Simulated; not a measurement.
Working through a single point from an input written key by key of C2H6F2OSi, SMILES C[SiH](F)OCF

Program: an electronic-structure code through its Python package.

Typed at the interpreter:
```pycon
>>> import dft as az
>>> import numpy as np
>>> import pandas as pd
>>> DECK = """
... crystal:
...   periodic: [false, false, false]
...   atoms:
...     - { symbol: C, position_ang: [0.1298, -0.1431, 1.7354] }
...     - { symbol: Si, position_ang: [0.9875, -0.2166, 0.1235] }
...     - { symbol: F, position_ang: [0.8776, -1.7267, -0.4126] }
...     - { symbol: O, position_ang: [0.4642, 0.7676, -1.0834] }
...     - { symbol: C, position_ang: [-0.8342, 0.3669, -1.6836] }
...     - { symbol: F, position_ang: [-1.8217, 0.5948, -0.7553] }
...     - { symbol: H, position_ang: [0.5583, -0.7448, 2.485] }
...     - { symbol: H, position_ang: [-0.9261, -0.3818, 1.6038] }
...     - { symbol: H, position_ang: [0.0971, 0.9414, 2.1551] }
...     - { symbol: H, position_ang: [2.4218, 0.1277, 0.3534] }
...     - { symbol: H, position_ang: [-1.0447, 1.0215, -2.5041] }
...     - { symbol: H, position_ang: [-0.8326, -0.6622, -1.9832] }
... basis:
...   gaussian: { orbitals: cc-pVDZ }
... correlation:
...   method: mp2
... output:
...   forces: true
... """
>>> session = az.Session.from_yaml(DECK)
>>> data = session.plan(threads=1).execute().report
>>> print(f"E = {data['free_energy_ev']:.6f} eV = {data['free_energy_ev'] / 27.211386246:.7f} Ha")
E = -17495.374751 eV = -642.9431633 Ha
>>> print("converged:", data["converged"], " doubts:", data["published_state_doubts"] or "none")
converged: True  doubts: none
>>> symbols = ["C", "Si", "F", "O", "C", "F", "H", "H", "H", "H", "H", "H"]
>>> print("correlation energy", round(data["free_energy_ev"] - data["reference_energy_ev"], 5), "eV")
correlation energy -25.44834 eV
>>> cluster = data["correlation"].get("coupled_cluster")
>>> if cluster:
...     print("cycles", cluster["cycles"], " T1 diagnostic", round(cluster["t1_diagnostic"], 4), " largest double", round(cluster["largest_double"], 4))
...
>>> state = data["mean_field"]["state"]
>>> print(f"mean field: {state['energy']['hartree']:.7f} Ha, <S^2> = {abs(state['spin_squared']):.4f}, stability: {state.get('stability', {}).get('kind')}")
mean field: -642.0079542 Ha, <S^2> = 0.0000, stability: minimum
>>> forces = np.array(data["forces_ev_ang"])
>>> print("largest force", round(float(np.linalg.norm(forces, axis=1).max()), 4), "eV/A, rms", round(float(np.sqrt((forces ** 2).mean())), 4))
largest force 3.4932 eV/A, rms 1.2029
>>> charges = data["charge_distribution"]
>>> table = pd.DataFrame({"atom": symbols, "mulliken": charges["mulliken_charges_e"], "lowdin": charges["lowdin_charges_e"]})
>>> table.round(3)
   atom  mulliken  lowdin
0     C    -0.328  -0.119
1    Si     0.878  -0.044
2     F    -0.358   0.043
3     O    -0.489   0.087
4     C     0.387  -0.057
5     F    -0.251   0.119
6     H     0.061   0.012
7     H     0.066   0.023
8     H     0.071   0.060
9     H    -0.145  -0.085
10    H     0.053  -0.021
11    H     0.055  -0.018
>>> print("dipole (e A):", np.round(charges["dipole_moment_e_ang"], 4) + 0.0)
dipole (e A): [-0.1427  0.0426 -0.0651]
```

What to keep in mind:
- Total energies depend on the basis set; only differences at equal settings carry meaning.
- The geometry is a force-field or estimated start, not a minimum of this method, and the basis set is short of its limit.
- The Löwdin charges here are taken after orthogonalising the functions within each atom; they differ from plain Löwdin charges, and their signs can be unphysical.
- Timing: 6 s on 1 thread of Arm Neoverse V2 (shared host), peak memory 0.38 GiB.
